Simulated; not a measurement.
# NaCl: the cost of one run

Program: an electronic-structure code. Level of theory: DFT PBE, scalar-relativistic, plane waves, PAW, unless a step names another level. These are calculated values, not measurements.

**1. The structure to begin with**

It takes space group P6_3/mmc (No. 194, hexagonal). The conventional cell has a = 4.779 Å, b = 4.779 Å, c = 5.657 Å, α = 90.00°, β = 90.00°, γ = 120.00°. Na (site symmetry -6m2) has 5 Cl at 2.76 to 2.83 Å as nearest neighbours. Around Cl (site symmetry -6m2) lie 5 Na at 2.76 to 2.83 Å.

Structure file:

```cif
data_structure
_symmetry_space_group_name_H-M 'P 1'
_symmetry_Int_Tables_number 1
_cell_length_a 4.7790
_cell_length_b 4.7790
_cell_length_c 5.6570
_cell_angle_alpha 90.000
_cell_angle_beta 90.000
_cell_angle_gamma 120.000
_cell_volume 111.89
loop_
_atom_site_label
_atom_site_type_symbol
_atom_site_fract_x
_atom_site_fract_y
_atom_site_fract_z
_atom_site_occupancy
Na1 Na 0.66667 0.33333 0.99997 1
Na2 Na 0.33333 0.66667 0.49997 1
Cl1 Cl 0.66667 0.33333 0.50003 1
Cl2 Cl 0.33333 0.66667 0.00003 1
```

It is the end of an earlier relaxation with the same method, from a generated guess; it needn't be the stable form of this composition. At a tolerance of 0.02 Å it has space group P6_3/mmc (No. 194); it has 27.97 Å³/atom, an uncorrected energy of -1.82 eV/atom over the elements.

**2. Electronic structure at the relaxed geometry**

input.yaml reads:

```yaml
crystal:
  lattice:
    - [4.7789754129, 0.0, 0.0]
    - [-2.3894877065, 4.1387141117, 0.0]
    - [0.0, 0.0, 5.6570269393]
  atoms:
    - { symbol: Na, position: [0.6666666667, 0.3333333333, -2.64867e-05] }
    - { symbol: Na, position: [0.3333333333, 0.6666666667, 0.4999735133] }
    - { symbol: Cl, position: [0.6666666667, 0.3333333333, 0.5000264867] }
    - { symbol: Cl, position: [0.3333333333, 0.6666666667, 1.0000264867] }
basis:
  ecutwfc: 420
kpoints:
  mp_grid: { grid: [6, 6, 4] }
  band_path:
    path:
      - [[0.0, 0.0, 0.0], [0.5, 0.0, 0.0], [0.33333333, 0.33333333, 0.0], [0.0, 0.0, 0.0], [0.0, 0.0, 0.5], [0.5, 0.0, 0.5], [0.33333333, 0.33333333, 0.5], [0.0, 0.0, 0.5]]
      - [[0.5, 0.0, 0.5], [0.5, 0.0, 0.0]]
      - [[0.33333333, 0.33333333, 0.5], [0.33333333, 0.33333333, 0.0]]
    npoints: 14
hamiltonian:
  xc: pbe
scf:
  occupations: { method: gaussian, width: 0.02 }
  n_extra_bands: 10
output:
  forces: true
  stress: true
  eigenvalues: true
  populations: true
  dos: { projected: true, de: 0.02, nscf_kmesh: { grid: [9, 9, 6] } }
  bader: true
  write_density: true
  write_potential: true
  elf: true
  volumetric_format: npy
```

Started as:

```
dft run input.yaml --threads 1 --pin off --max-ram 2560MiB --backend cpu --events-out ev --progress --plain --runs-dir out
```

Q: Estimate wall time and peak memory on 1 thread of Arm Neoverse V1, shared host.

About 50 s, with a peak of 0.43 GiB.
